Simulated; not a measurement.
# Nb3CdB: a trial structure relaxed, part 4 of 4

The task: take a trial cell of Nb3CdB to zero force and stress.

DFT PBE, scalar-relativistic, plane waves, PAW. Earlier steps stand in the parts before.

## (6) Changing settings: ecutrho_ratio 9

input.yaml

```yaml
crystal:
  lattice:
    - [4.2857183774, 0.0, 0.0]
    - [-2.1428591887, 3.7115409883, 0.0]
    - [0.0, 0.0, 7.4279102084]
  atoms:
    - { symbol: Nb, position: [0.3333333333, 0.6666666667, 0.3066097326] }
    - { symbol: Nb, position: [0.6666666667, 0.3333333333, 0.3066097326] }
    - { symbol: Nb, position: [0.0, 0.0, 0.5428757425] }
    - { symbol: Cd, position: [0.0, 0.0, 0.9345133341] }
    - { symbol: B, position: [0.0, 0.0, 0.2423192483] }
basis:
  ecutwfc: 420
  ecutrho_ratio: 9
kpoints:
  mp_grid: { grid: [12, 12, 6] }
hamiltonian:
  xc: pbe
scf:
  occupations: { method: gaussian, width: 0.1 }
output:
  forces: true
  eigenvalues: true
  stress: true
```

On the command line:

```
$ dft run input.yaml --threads 1 --pin off --max-ram 2560MiB --backend cpu --events-out ev --progress --plain --runs-dir out
```

The program printed (excerpt; [...] marks lines left out):

```text
Warning: RAYON_NUM_THREADS=1 ignored (pool sized by the plan → 1); use --threads N
[...]
Pseudopotentials: kind: paw
Pseudopotential: Nb, paw, valence charge 13, recommended cutoff 420 eV (normal), Nb.paw
Pseudopotential: Cd, paw, valence charge 20, recommended cutoff 420 eV (normal), Cd.paw
Pseudopotential: B, paw, valence charge 3, recommended cutoff 420 eV (normal), B.paw
Functional definition: PBE
[...]
Crystal: 5 atoms, lattice volume = 118.153 Å³
[...]
  atom   2  Nb     0.00000000    -0.00000000    -0.00012702
  atom   3  Nb     0.00000000    -0.00000000    -0.00922859
  atom   4  Cd     0.00000000     0.00000000     0.00548993
  atom   5  B      0.00000000     0.00000000     0.00393110
[...]
--- Stress (GPa, compression-positive) ---
       -0.030597      -0.000000      -0.000000
        0.000000      -0.030597       0.000000
        0.000000      -0.000000       0.011479
  P = ⅓ Tr σ = -0.0166 GPa (-0.166 kbar)
--- Band table (eV; the first three rows and the last of 76) ---
[...]
```

It took 30 s on 1 thread of Arm Neoverse V1, shared host; peak memory 0.6 GiB.

```tsv
run	ending	energy change	pressure (GPa)	gap (eV)	force (eV/Å)	cycles	time
step 5	converged	0	0.0	0.00	0.01	-	2.9 min
variant	converged	0.0 meV/atom	0.0	0.00	0.01	8	30 s
```

Changing the numerical grids hardly moves the energy: 0.0 meV/atom.

## (7) Outcome

The summary covers parts 1 to 4. Changes of volume or cell count from the first structure of part 1.

```
                              quantity                                                                       value
symmetry at the end (tolerance 0.05 Å)                                                  space group P6mm (No. 183)
                     conventional cell  a = 4.286 Å, b = 4.286 Å, c = 7.428 Å, α = 90.00°, β = 90.00°, γ = 120.00°
                                volume                                                               23.63 Å³/atom
              energy over the elements                                                               +1.00 eV/atom
                       gap on the mesh                                                                none (metal)
```

The space group P6mm (No. 183) is kept, and the volume per atom grows by 52.7 % from the first guess. The formation energy is positive, so the separate elements lie lower. No finished test with a distortion of lower symmetry is shown, so the end may be a saddle point. Where forces pass 15 eV/Å atoms stand far too close, the PAW spheres overlap strongly and those numbers are rough. Other magnetic orders were not searched.
